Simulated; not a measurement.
# SiGe2: the cost of one run

Method: DFT PBE+D3(BJ), scalar-relativistic, plane waves, PAW.

7 further runs of the same task are left out: 7 set aside as unsound or not needed.

### 1 The system as given

Symmetry: P-3m1, No. 164, trigonal system. Conventional cell: a = 4.023 Å, b = 4.023 Å, c = 28.000 Å, α = 90.00°, β = 90.00°, γ = 120.00°. Ge (site symmetry 3m) has 3 Ge at 2.42 Å as nearest neighbours.

As a file:

```
Ge
1.0
     4.02269    0.00000    0.00000
    -2.01134    3.48375    0.00000
     0.00000    0.00000   28.00000
Ge
2
Direct
  0.33333 0.66667 0.51222
  0.66667 0.33333 0.48778
```

This sheet was relaxed beforehand with the same method; its gap on the mesh is none (metal).

### 2 The grid

Atoms count from 1 in the order of the input.

Si is moved over the surface cell at a fixed height above a rigid substrate; the origin of the map has the adsorbate above Ge1; the height is held at 3.10 Å.

The axes are (1) position of Si3 along the first surface vector, from above Ge1: 9 values from 0.000 to 0.889, periodic; (2) position of Si3 along the second surface vector, from above Ge1: 9 values from 0.000 to 0.889, periodic.

Nothing else is relaxed. Points are written as (first, second).

The two vectors of the plane (Å): (4.023, 0.000, 0.000); (-2.011, 3.484, 0.000).

### 3 Point (2/9, 4/9) of the map's two axes

The cell repeats along c, and a dipole correction in the vacuum removes the field between the copies.

input.yaml

```yaml
crystal:
  lattice:
    - [4.0226895335, 0.0, 0.0]
    - [-2.0113447668, 3.4837513276, 0.0]
    - [0.0, 0.0, 17.7842610211]
  atoms:
    - { symbol: Ge, position: [0.3333333333, 0.6666666667, 0.2633936274] }
    - { symbol: Ge, position: [0.6666666667, 0.3333333333, 0.2249179764] }
    - { symbol: Si, position: [0.5555555556, 1.1111111111, 0.4377050591], spin: 2.0 }
basis:
  ecutwfc: 420
kpoints:
  mp_grid: { grid: [9, 9, 1] }
hamiltonian:
  xc: pbe
  pseudopotentials: { kind: paw, paw: { folder: soft_1 } }
  dispersion: d3bj
scf:
  occupations: { method: gaussian, width: 0.1 }
output:
  forces: true
  eigenvalues: true
  populations: true
magnetization:
  spin_polarized: true
efield:
  axis: 3
  dipole_correction: true
  ramp_width: 0.04
```

Run with:

```
> dft run input.yaml --threads 1 --pin off --max-ram 3072MiB --backend cpu --events-out ev --progress --plain --runs-dir out
```

What time and memory should one allow on 1 thread of AMD EPYC 9R45 (Zen 5), shared host?

About 23 s, with a peak of 0.55 GiB.
